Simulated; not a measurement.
# ZrGe3O8: the cell at several levels of theory, part 2 of 3

The system is ZrGe3O8 (rutile host), a generated structure that needn't be the ground state.

Plane waves. The steps go on from the part before.

### 3 Relaxation with r2SCAN

It starts from the cell of step 2.

Contents of input.yaml:

```yaml
crystal:
  lattice:
    - [3.2845255248, -3.2129322775, 0.0]
    - [3.2845255248, 3.2129322775, 0.0]
    - [0.0, 0.0, 6.0318715272]
  atoms:
    - { symbol: Ge, position: [0.5, 0.5, 0.0] }
    - { symbol: Ge, position: [0.0, 0.0, 0.7579611806] }
    - { symbol: O, position: [0.1945986386, 0.1945986386, 0.0] }
    - { symbol: O, position: [0.8054013614, 0.8054013614, 0.0] }
    - { symbol: O, position: [0.700444103, 0.299555897, 0.7678394264] }
    - { symbol: O, position: [0.299555897, 0.700444103, 0.7678394264] }
    - { symbol: Zr, position: [0.5, 0.5, 0.5] }
    - { symbol: Ge, position: [0.0, 0.0, 0.2420388194] }
    - { symbol: O, position: [0.1806619264, 0.1806619264, 0.5] }
    - { symbol: O, position: [0.8193380736, 0.8193380736, 0.5] }
    - { symbol: O, position: [0.700444103, 0.299555897, 0.2321605736] }
    - { symbol: O, position: [0.299555897, 0.700444103, 0.2321605736] }
kpoints:
  mp_grid: { grid: [6, 6, 4] }
hamiltonian:
  xc: r2scan
scf:
  occupations: { method: fermi_dirac, width: 0.02 }
relax:
  f_tol: 0.005
  cell: {}
```

The log of the run:

```text
Engine: dft, x86_64-unknown-linux-gnu
Pseudopotentials: kind: paw
Pseudopotential: Ge, paw, valence charge 14, recommended cutoff 500 eV (meta_gga), Ge.paw
Pseudopotential: O, paw, valence charge 6, recommended cutoff 500 eV (meta_gga), O.paw
Pseudopotential: Zr, paw, valence charge 12, recommended cutoff 500 eV (meta_gga), Zr.paw
Functional definition: r2SCAN
  parameter k0 = 0.174
  parameter k1 = 0.065
  parameter a1 = 4.9479
  exchange = r2scan_x(k0 = k0, k1 = k1, a1 = a1)
  correlation = r2scan_c
Crystal: 12 atoms, lattice volume = 127.308 Å³
Basis set: ecut = 500 eV, 3221 PW (Γ), exchange–correlation on 144×144×180 points (64 copies of the dense FFT grid, shifted against one another)
Bands: 63, of which v1, the nominal top of the filled ones, is band 51 counted from 1 (50 counted from 0)
Symmetry: 8 space group operations
Space group: Cmmm (ITA 65), of the structure as read, at distance tolerance 5.0e-5 Å
k-points: 39 of 144
Non-local potential: Ge, projectors of the file, l = 0: 2, l = 1: 2, l = 2: 3, l = 3: 1
Non-local potential: O, projectors of the file, l = 0: 2, l = 1: 2, l = 2: 1
Non-local potential: Zr, projectors of the file, l = 0: 3, l = 1: 2, l = 2: 2, l = 3: 2
PAW form: soft (Blöchl's): semilocal exchange-correlation on the pseudo side does not see the compensation charge
PAW frozen core: Ge, regenerated for the run's functional (the file was generated under x = pbe(κ = 0.804, μ = 0.2195149727645171), c = pbe(β = 0.06672455060314922))
PAW frozen core: O, regenerated for the run's functional (the file was generated under x = pbe(κ = 0.804, μ = 0.2195149727645171), c = pbe(β = 0.06672455060314922))
PAW frozen core: Zr, regenerated for the run's functional (the file was generated under x = pbe(κ = 0.804, μ = 0.2195149727645171), c = pbe(β = 0.06672455060314922))
PAW one-centre angular grid: Ge, 590 points (default); XC on 160 Gauss nodes
PAW one-centre angular grid: O, 302 points (default); XC on 160 Gauss nodes
PAW one-centre angular grid: Zr, 590 points (default); XC on 160 Gauss nodes
Initial density: superposition of atomic densities (neutral atoms: chi_scale 0, normalization atom), corrected by the library's trained network
Initial wavefunctions: pseudopotential atomic-orbital guess
Functional: x = r2scan, c = r2scan; τ floored in thin density (d = 2e-4 eV/Å³)
SCF iter   1: F=—  HF=-21657.613753 eV  |F-HF|=—  |Δ(HF+E_count)|=         —  Δρ=1.33e-2  dr2=2.08e-1  dr2_τ=6.09e-1  ethr=1.77e-3  ⟨swp⟩=6.1  Hψ=9049  notcnv=0  defer=8
preconditioner: auto → Resta (q_TF=auto, 2.629 Å⁻¹)  ε∞=3.4  [insulator: Δε(μ)=2.277 eV  Ē_g=21.200 eV  σ=0.020 eV  W_gap=1.00  n_scr=36 (ndim 8)  ℏωp=32.9 eV  f_vac=0.020  D(μ)=0.00/eV (n_scr^D=0)  ε∞_Penn≈3.4]
SCF iter   2: F=—  HF=-21657.811809 eV  |F-HF|=—  |Δ(HF+E_count)|=   1.98e-1  Δρ=6.90e-3  dr2=3.35e-2  dr2_τ=5.10e-3  ethr=2.04e-4  ⟨swp⟩=2.7  Hψ=4348  notcnv=0  defer=234
SCF iter   3: F=—  HF=-21657.811479 eV  |F-HF|=—  |Δ(HF+E_count)|=   3.29e-4  Δρ=2.43e-3  dr2=4.08e-3  dr2_τ=4.59e-4  ethr=3.28e-5  ⟨swp⟩=2.7  Hψ=4481  notcnv=0  defer=78
automatic band count: iteration 3 solves 59 bands in place of 63: the levels show a gap, and the empty bands left out lie too high to hold charge; the band table lists the bands solved (type scf.n_extra_bands for more)
SCF iter   4: F=—  HF=-21657.811797 eV  |F-HF|=—  |Δ(HF+E_count)|=   3.18e-4  Δρ=8.68e-4  dr2=7.73e-4  dr2_τ=1.51e-4  ethr=4.00e-6  ⟨swp⟩=2.0  Hψ=3588  notcnv=0  defer=78
SCF iter   5: F=—  HF=-21657.811772 eV  |F-HF|=—  |Δ(HF+E_count)|=   2.49e-5  Δρ=1.77e-4  dr2=2.96e-5  dr2_τ=5.24e-6  ethr=7.57e-7  ⟨swp⟩=2.0  Hψ=3406  notcnv=0  defer=78
SCF iter   6: F=—  HF=-21657.811779 eV  |F-HF|=—  |Δ(HF+E_count)|=   7.39e-6  Δρ=5.07e-5  dr2=2.64e-6  dr2_τ=3.29e-7  ethr=2.90e-8  ⟨swp⟩=2.0  Hψ=4146  notcnv=0  defer=78
SCF iter   7: F=—  HF=-21657.811780 eV  |F-HF|=—  |Δ(HF+E_count)|=   9.12e-7  Δρ=2.84e-5  dr2=8.19e-7  dr2_τ=1.21e-7  ethr=2.59e-9  ⟨swp⟩=2.0  Hψ=4179  notcnv=0  defer=78
SCF iter   8: F=-21657.811780 eV  HF=-21657.811780 eV  |F-HF|=9.62e-9  |Δ(HF+E_count)|=   1.58e-7  Δρ=6.12e-6  dr2=3.49e-8  dr2_τ=4.69e-9  ethr=9.80e-11  ⟨swp⟩=3.1  Hψ=10220  notcnv=0
SCF 1 converged in 8 iterations: F = -21657.811780 eV  dr2 = 3.49e-8
relax step   1: F+E_penalty+E_count = -21657.81178024 eV  Δ(F+E_penalty+E_count) = +0.000e0 eV  max|allowed force component| = 3.056e-1 eV/Å  Δτ_max = 0.0000 Å  P = -8.346 GPa  Ω = 127.308 Å³  (8 SCF iters, dr2 threshold 1.00e-7 eV, accepted)
Crystal: 12 atoms, lattice volume = 124.026 Å³
Basis set: ecut = 500 eV, 3157 PW (Γ), exchange–correlation on 144×144×180 points (64 copies of the dense FFT grid, shifted against one another)
Initial density: handed on by an earlier stage of this run
Initial wavefunctions: those handed on with the density
iter 1 solved again at ethr=2.17e-5 eV; its pass at ethr=3.10e-3 eV (dr2=2.21e-2 eV) is discarded
SCF iter   1: F=—  HF=-21657.898618 eV  |F-HF|=—  |Δ(HF+E_count)|=         —  Δρ=4.51e-3  dr2=2.19e-2  dr2_τ=5.03e-2  ethr=2.17e-5  ⟨swp⟩=2.8  Hψ=11094  notcnv=0
automatic band count: iteration 1 solves 59 bands in place of 63: the levels show a gap, and the empty bands left out lie too high to hold charge; the band table lists the bands solved (type scf.n_extra_bands for more)
preconditioner: auto → Resta (q_TF=auto, 2.641 Å⁻¹)  ε∞=3.8  [insulator: Δε(μ)=2.519 eV  Ē_g=20.033 eV  σ=0.020 eV  W_gap=1.00  n_scr=36 (ndim 8)  ℏωp=33.3 eV  f_vac=0.014  D(μ)=0.00/eV (n_scr^D=0)  ε∞_Penn≈3.8]
SCF iter   2: F=—  HF=-21657.933705 eV  |F-HF|=—  |Δ(HF+E_count)|=   3.51e-2  Δρ=1.90e-3  dr2=4.52e-3  dr2_τ=2.57e-4  ethr=2.15e-5  ⟨swp⟩=2.8  Hψ=3897  notcnv=0
SCF iter   3: F=—  HF=-21657.933341 eV  |F-HF|=—  |Δ(HF+E_count)|=   3.64e-4  Δρ=6.53e-4  dr2=4.14e-4  dr2_τ=5.06e-5  ethr=4.43e-6  ⟨swp⟩=2.1  Hψ=3641  notcnv=0
SCF iter   4: F=—  HF=-21657.933373 eV  |F-HF|=—  |Δ(HF+E_count)|=   3.27e-5  Δρ=3.04e-4  dr2=1.03e-4  dr2_τ=1.49e-5  ethr=4.06e-7  ⟨swp⟩=2.0  Hψ=4134  notcnv=0
SCF iter   5: F=—  HF=-21657.933357 eV  |F-HF|=—  |Δ(HF+E_count)|=   1.63e-5  Δρ=7.47e-5  dr2=7.65e-6  dr2_τ=8.79e-7  ethr=1.01e-7  ⟨swp⟩=2.0  Hψ=3524  notcnv=0
SCF iter   6: F=-21657.933358 eV  HF=-21657.933359 eV  |F-HF|=6.92e-7  |Δ(HF+E_count)|=   1.54e-6  Δρ=2.91e-5  dr2=9.26e-7  dr2_τ=9.26e-8  ethr=1.18e-9  ⟨swp⟩=4.9  Hψ=8604  notcnv=0
SCF 2 converged in 6 iterations: F = -21657.933358 eV  dr2 = 9.26e-7
relax step   2: F+E_penalty+E_count = -21657.93335785 eV  Δ(F+E_penalty+E_count) = -1.216e-1 eV  max|allowed force component| = 2.134e-1 eV/Å  Δτ_max = 0.0046 Å  P = -2.717 GPa  Ω = 124.026 Å³  energy of the carried Pulay correction = +2.492e-3 eV  (6 SCF iters, dr2 threshold 1.20e-6 eV, accepted)
Crystal: 12 atoms, lattice volume = 122.330 Å³
Basis set: ecut = 500 eV, 3117 PW (Γ), exchange–correlation on 144×144×180 points (64 copies of the dense FFT grid, shifted against one another)
iter 1 solved again at ethr=8.04e-6 eV; its pass at ethr=3.10e-3 eV (dr2=8.20e-3 eV) is discarded
SCF iter   1: F=—  HF=-21657.945005 eV  |F-HF|=—  |Δ(HF+E_count)|=         —  Δρ=3.13e-3  dr2=8.57e-3  dr2_τ=3.89e-2  ethr=8.04e-6  ⟨swp⟩=2.7  Hψ=11012  notcnv=0
automatic band count: iteration 1 solves 59 bands in place of 63: the levels show a gap, and the empty bands left out lie too high to hold charge; the band table lists the bands solved (type scf.n_extra_bands for more)
preconditioner: auto → Resta (q_TF=auto, 2.647 Å⁻¹)  ε∞=3.8  [insulator: Δε(μ)=2.670 eV  Ē_g=20.149 eV  σ=0.020 eV  W_gap=1.00  n_scr=36 (ndim 8)  ℏωp=33.6 eV  f_vac=0.013  D(μ)=0.00/eV (n_scr^D=0)  ε∞_Penn≈3.8]
SCF iter   2: F=—  HF=-21657.954982 eV  |F-HF|=—  |Δ(HF+E_count)|=   9.98e-3  Δρ=1.15e-3  dr2=1.04e-3  dr2_τ=1.70e-4  ethr=8.04e-6  ⟨swp⟩=2.2  Hψ=3869  notcnv=0
SCF iter   3: F=—  HF=-21657.955193 eV  |F-HF|=—  |Δ(HF+E_count)|=   2.11e-4  Δρ=4.67e-4  dr2=1.60e-4  dr2_τ=1.58e-5  ethr=1.02e-6  ⟨swp⟩=2.0  Hψ=3165  notcnv=0
SCF iter   4: F=—  HF=-21657.955214 eV  |F-HF|=—  |Δ(HF+E_count)|=   2.11e-5  Δρ=1.86e-4  dr2=3.55e-5  dr2_τ=5.40e-6  ethr=1.57e-7  ⟨swp⟩=2.1  Hψ=3487  notcnv=0
SCF iter   5: F=—  HF=-21657.955208 eV  |F-HF|=—  |Δ(HF+E_count)|=   6.74e-6  Δρ=4.00e-5  dr2=1.61e-6  dr2_τ=2.05e-7  ethr=3.48e-8  ⟨swp⟩=2.0  Hψ=3538  notcnv=0
SCF iter   6: F=-21657.955208 eV  HF=-21657.955208 eV  |F-HF|=1.34e-7  |Δ(HF+E_count)|=   4.78e-7  Δρ=1.58e-5  dr2=2.37e-7  dr2_τ=2.39e-8  ethr=1.18e-9  ⟨swp⟩=4.0  Hψ=7530  notcnv=0
SCF 3 converged in 6 iterations: F = -21657.955208 eV  dr2 = 2.37e-7
relax step   3: F+E_penalty+E_count = -21657.95520794 eV  Δ(F+E_penalty+E_count) = -2.185e-2 eV  max|allowed force component| = 7.781e-2 eV/Å  Δτ_max = 0.0111 Å  P = +0.261 GPa  Ω = 122.330 Å³  energy of the carried Pulay correction = +3.805e-3 eV  (6 SCF iters, dr2 threshold 1.20e-6 eV, accepted)
[... 10 lines left out ...]
relax step   4: F+E_penalty+E_count = -21657.95569514 eV  Δ(F+E_penalty+E_count) = -4.872e-4 eV  max|allowed force component| = 2.211e-2 eV/Å  Δτ_max = 0.0018 Å  P = +0.069 GPa  Ω = 122.411 Å³  energy of the carried Pulay correction = +3.741e-3 eV  (4 SCF iters, dr2 threshold 9.89e-7 eV, accepted)
[... 9 lines left out ...]
relax step   5: F+E_penalty+E_count = -21657.95583808 eV  Δ(F+E_penalty+E_count) = -1.429e-4 eV  max|allowed force component| = 7.204e-3 eV/Å  Δτ_max = 0.0016 Å  P = +0.012 GPa  Ω = 122.399 Å³  energy of the carried Pulay correction = +3.751e-3 eV  (4 SCF iters, dr2 threshold 1.57e-7 eV, accepted)
[... 9 lines left out ...]
relax step   6: F+E_penalty+E_count = -21657.95584054 eV  Δ(F+E_penalty+E_count) = -2.463e-6 eV  max|allowed force component| = 3.070e-3 eV/Å  Δτ_max = 0.0002 Å  P = +0.004 GPa  Ω = 122.403 Å³  energy of the carried Pulay correction = +3.748e-3 eV  (5 SCF iters, dr2 threshold 3.24e-9 eV, accepted)
Initial wavefunctions: pseudopotential atomic-orbital guess (no wavefunctions were taken with the density)
iter 1 solved again at ethr=4.30e-8 eV; its pass at ethr=3.10e-3 eV (dr2=4.39e-5 eV) is discarded
SCF iter   1: F=—  HF=-21657.951513 eV  |F-HF|=—  |Δ(HF+E_count)|=         —  Δρ=1.39e-4  dr2=2.30e-6  dr2_τ=1.16e-5  ethr=4.30e-8  ⟨swp⟩=3.9  Hψ=16496  notcnv=0
preconditioner: auto → Resta (q_TF=auto, 2.647 Å⁻¹)  ε∞=3.4  [insulator: Δε(μ)=2.657 eV  Ē_g=21.450 eV  σ=0.020 eV  W_gap=1.00  n_scr=36 (ndim 8)  ℏωp=33.6 eV  f_vac=0.015  D(μ)=0.00/eV (n_scr^D=0)  ε∞_Penn≈3.4]
SCF iter   2: F=—  HF=-21657.951822 eV  |F-HF|=—  |Δ(HF+E_count)|=   3.09e-4  Δρ=7.34e-5  dr2=7.60e-7  dr2_τ=7.39e-7  ethr=2.26e-9  ⟨swp⟩=2.5  Hψ=4639  notcnv=0
SCF iter   3: F=—  HF=-21657.951824 eV  |F-HF|=—  |Δ(HF+E_count)|=   1.20e-6  Δρ=1.48e-5  dr2=3.73e-8  dr2_τ=3.72e-8  ethr=7.45e-10  ⟨swp⟩=2.3  Hψ=4498  notcnv=0
SCF iter   4: F=—  HF=-21657.951824 eV  |F-HF|=—  |Δ(HF+E_count)|=   3.79e-8  Δρ=1.69e-6  dr2=2.28e-9  dr2_τ=2.91e-10  ethr=3.65e-11  ⟨swp⟩=2.0  Hψ=4293  notcnv=0
SCF iter   5: F=—  HF=-21657.951824 eV  |F-HF|=—  |Δ(HF+E_count)|=   1.24e-9  Δρ=7.05e-7  dr2=3.87e-10  dr2_τ=7.44e-11  ethr=2.23e-12  ⟨swp⟩=2.0  Hψ=4446  notcnv=0
SCF iter   6: F=-21657.951824 eV  HF=-21657.951824 eV  |F-HF|=7.28e-12  |Δ(HF+E_count)|=  5.09e-11  Δρ=1.23e-7  dr2=1.29e-11  dr2_τ=2.08e-12  ethr=1.00e-12  ⟨swp⟩=4.7  Hψ=8329  notcnv=0
SCF 7 converged in 6 iterations: F = -21657.951824 eV  dr2 = 1.29e-11
relax step   7: F+E_penalty+E_count = -21657.95182359 eV  Δ(F+E_penalty+E_count) = +4.017e-3 eV  max|allowed force component| = 3.074e-3 eV/Å  Δτ_max = 0.0000 Å  P = +0.023 GPa  Ω = 122.403 Å³  stress off target by 2.67e-2 GPa  SCF on the basis re-selected at this cell (its energy is not comparable with the rows above)  (6 SCF iters)
basis re-selected at this cell: Δ(F+E_penalty+E_count) = +4.017e-3 eV, ΔP = +0.019 GPa vs the last step (what re-selecting the basis moved, of the pressure what is left beyond the Pulay correction that the steps carried, after the strain that the cell walked since its last selection, with what the two solves' SCF thresholds leave and, on support functions, any second-order correction that the steps lacked; it is no measure of the basis error at this ecutwfc). This SCF's stress stands 2.67e-2 GPa from its target on what of the cell is left free (relax.cell.stress_tol is 5.00e-2 GPa) and its largest allowed force component is 3.07e-3 eV/Å (relax.f_tol is 5.00e-3 eV/Å): within both
SCF converged after 6 iterations
Free energy (F): -21657.951824 eV
Harris-Foulkes:  -21657.951824 eV  (|F-HF|=7.28e-12)
Internal energy: -21657.951824 eV  (E = F + TS)
E sigma→0 (E₀):  -21657.951824 eV
Fermi energy:    10.930297 eV
--- Per-component energies (eV) ---
  E_band       = -498.606187
  E_kinetic    = 2093.188103
  E_local      = -9879.332252  (includes V_loc(G=0)·N_el)
  E_nonlocal   = 1738.160782
  E_hartree    = 4064.192316
  E_xc         = -950.576537
  E_vxc        = -1260.403216  (∫ρ·V_xc dr)
  E_paw        = -10379.182341  (= ΣΔE_a)
  E_vpaw       = -1395.759954  (= ΣTr[D̂ρ^β])
  E_aug_tail   = 0.008310  (compensation charges beyond the density's cutoff)
  E_vtau       = 77.147347  (kinetic-family band-sum trace: ∫τ·v_τ [+ j·A + Jᵃ·Aᵃ] dr)
  E_ewald      = -8340.732640
  E_core_change = -3.677566  (= ΣΔE_core)
  E_smearing   = -0.000000  (= −TS)
  E_closure    = -0.000000  (closes the sum)
  Σ components = -21657.951824   (vs F -21657.951824, Δ=0.00e0)
--- Forces (eV/Å), atoms counted from 1 ---
  atom   1  Ge     0.00000000    -0.00000000     0.00000000
  atom   2  Ge    -0.00000000    -0.00000000    -0.00307374
  atom   3  O     -0.00031533    -0.00000000    -0.00000000
  atom   4  O      0.00031533     0.00000000     0.00000000
  atom   5  O      0.00000000    -0.00033206     0.00211590
  atom   6  O     -0.00000000     0.00033206     0.00211590
  atom   7  Zr    -0.00000000     0.00000000     0.00000000
  atom   8  Ge     0.00000000     0.00000000     0.00307374
  atom   9  O     -0.00072467     0.00000000     0.00000000
  atom  10  O      0.00072467    -0.00000000    -0.00000000
  atom  11  O      0.00000000    -0.00033206    -0.00211590
  atom  12  O     -0.00000000     0.00033206    -0.00211590
  max |Σ_I F_I| component: 1.30e-18 eV/Å
--- Stress (GPa, compression-positive) ---
        0.025865      -0.000000       0.000000
       -0.000000       0.016611      -0.000000
        0.000000      -0.000000       0.026727
  P = ⅓ Tr σ = 0.0231 GPa (0.231 kbar)
--- Band table (eV; the first three rows and the last of 39) ---
  k-point 0: bands = ["-39.7194", "-17.6068", "-17.3307", "-17.2377", "-15.4424", "-15.3939", "-15.3430", "-15.2411", "-15.2172", "-15.1238", "-15.1030", "-15.0944", "-15.0650", "-15.0577", "-15.0196", "-15.0159", "-15.0146", "-14.9849", "-14.9744", "-11.4629", "-9.6810", "-8.9124", "-8.8655", "-8.7471", "-8.6539", "-8.2077", "-7.5648", "-0.4329", "0.7409", "3.4937", "3.9109", "4.2180", "4.4764", "4.9547", "4.9606", "4.9850", "5.0886", "5.8207", "5.8319", "5.9982", "6.6442", "7.1726", "7.2460", "7.2907", "7.6978", "7.9502", "8.2530", "8.2695", "8.8711", "9.0195", "9.6017", "12.2587", "13.2528", "15.2799", "15.2905", "16.1835", "16.6804", "17.6387", "18.5685", "19.3725", "19.7405", "20.4925", "20.8183"]
  k-point 1: bands = ["-39.7194", "-17.6276", "-17.3360", "-17.2378", "-15.4107", "-15.3789", "-15.3130", "-15.2495", "-15.2132", "-15.1465", "-15.1138", "-15.0842", "-15.0599", "-15.0575", "-15.0193", "-15.0163", "-15.0093", "-15.0038", "-14.9795", "-11.2701", "-10.0257", "-9.2528", "-8.9213", "-8.5619", "-8.3929", "-7.9993", "-7.6738", "-0.5815", "1.0523", "3.4884", "4.0996", "4.6038", "4.6309", "4.6561", "4.8957", "4.9277", "5.0927", "5.1437", "5.5555", "6.3839", "6.5712", "6.9581", "7.0410", "7.3692", "7.6584", "8.1496", "8.2749", "8.2750", "8.8592", "8.8999", "9.4720", "12.9848", "13.5320", "15.2342", "15.2791", "16.0516", "17.5319", "17.5840", "18.5494", "18.6009", "20.0936", "20.5857", "20.6142"]
  k-point 2: bands = ["-39.7194", "-17.6479", "-17.3412", "-17.2379", "-15.3686", "-15.3639", "-15.2781", "-15.2577", "-15.2038", "-15.1998", "-15.1153", "-15.0678", "-15.0574", "-15.0445", "-15.0395", "-15.0189", "-15.0169", "-15.0006", "-14.9881", "-10.8742", "-10.5520", "-9.4198", "-8.9365", "-8.4406", "-8.2119", "-7.8539", "-7.8120", "-0.6875", "1.3499", "3.7959", "3.9272", "4.3250", "4.4623", "4.8332", "4.8358", "5.0250", "5.4124", "5.4980", "5.5877", "5.7713", "5.8437", "6.7855", "7.0182", "7.4497", "7.5227", "8.2814", "8.5248", "8.6777", "8.7110", "8.8238", "9.2281", "13.7468", "13.8641", "15.1914", "15.2677", "15.6753", "17.7629", "18.1987", "18.3892", "19.2105", "19.5966", "19.8520", "20.1457"]
  k-point 38: bands = ["-39.7185", "-17.6389", "-17.3587", "-17.2657", "-15.3658", "-15.3042", "-15.2812", "-15.2791", "-15.2602", "-15.2033", "-15.1155", "-15.0727", "-15.0517", "-15.0470", "-15.0398", "-15.0185", "-15.0169", "-15.0012", "-14.9878", "-10.3027", "-9.7184", "-9.5647", "-9.2107", "-8.9541", "-8.6145", "-8.3263", "-7.8967", "0.7563", "0.8915", "2.2010", "3.8275", "3.8870", "4.3698", "4.6764", "4.7704", "4.7992", "5.5496", "5.6710", "5.7171", "6.9304", "7.0021", "7.4027", "7.8501", "7.9986", "8.0897", "8.1184", "8.1851", "8.2399", "8.4635", "8.6515", "8.7092", "13.8889", "14.7209", "15.0116", "15.1393", "15.1680", "16.1219", "18.5458", "19.2201", "19.5951", "20.3935", "20.9345", "20.9713"]
--- Relaxed structure (6 steps of the walk, 6 accepted, 1 SCFs on fresh bases) ---
  F+E_penalty+E_count = -21657.95182359 eV   max|allowed force component| = 3.074e-3 eV/Å   (the final SCF, on the basis selected at the relaxed cell)
  cell:  # Å, volume = 122.4027 Å³
    - [3.2405313630477424, -3.163014847836903, 4.28360356111715e-18]
    - [3.2405313630477424, 3.163014847836903, 4.283603561117149e-18]
    - [7.86662979447797e-18, -1.039169325320312e-33, 5.970952063483834]
  atoms:
    - { symbol: Ge, position: [0.5, 0.5, -2.9957594631461045e-21] }
    - { symbol: Ge, position: [-5.153156339365516e-20, -1.7786620181558622e-20, 0.7586725319367861] }
    - { symbol: O, position: [0.1957378800416633, 0.1957378800416633, -7.186837286817441e-20] }
    - { symbol: O, position: [0.8042621199583365, 0.8042621199583365, 6.587685394188227e-20] }
    - { symbol: O, position: [0.7019034905124348, 0.29809650948756516, 0.7698570103494589] }
    - { symbol: O, position: [0.29809650948756516, 0.7019034905124348, 0.7698570103494589] }
    - { symbol: Zr, position: [0.5, 0.5, 0.5] }
    - { symbol: Ge, position: [2.0986104287153568e-20, 5.473104749925044e-20, 0.24132746806321373] }
    - { symbol: O, position: [0.1797593931610101, 0.1797593931610101, 0.5] }
    - { symbol: O, position: [0.8202406068389899, 0.8202406068389899, 0.5] }
    - { symbol: O, position: [0.7019034905124348, 0.29809650948756516, 0.23014298965054125] }
    - { symbol: O, position: [0.29809650948756516, 0.7019034905124348, 0.23014298965054125] }
```

Wall time 27 s (1 × NVIDIA H100 80GB HBM3 with 2 threads of AMD EPYC 7R13 (Zen 3), shared host); peak host memory 1.1 GiB.

Ionic steps:

| step | energy change (meV/atom) | largest force (eV/Å) | pressure (GPa) | volume (Å³/atom) |
| --- | --- | --- | --- | --- |
| 1 | 0.0 | 0.3056 | -8.35 | 10.609 |
| 2 | -10.1 | 0.2134 | -2.72 | 10.335 |
| 3 | -12.0 | 0.0778 | 0.26 | 10.194 |
| 4 | -12.0 | 0.0221 | 0.07 | 10.201 |
| 5 | -12.0 | 0.0072 | 0.01 | 10.200 |
| 6 | -12.0 | 0.0031 | 0.00 | 10.200 |
| 7 | -11.7 | 0.0031 | 0.02 | 10.200 |

Step 7 solves the same cell on a plane-wave basis chosen anew, so the energy can jump there without a move.

The table lists every geometry solved, with passes on a fresh basis, whose energies don't compare exactly with the rows above.

|  | before | after | change |
| --- | --- | --- | --- |
| a (Å) | 6.426 | 6.326 | -1.55 % |
| b (Å) | 6.569 | 6.481 | -1.34 % |
| c (Å) | 6.032 | 5.971 | -1.01 % |
| volume (Å³/atom) | 10.609 | 10.200 | -3.85 % |
| shortest distance (Å) | 1.903 | 1.876 | -1.40 % |
| space group | Cmmm | Cmmm | same |

(Continued in part 3 of 3.)
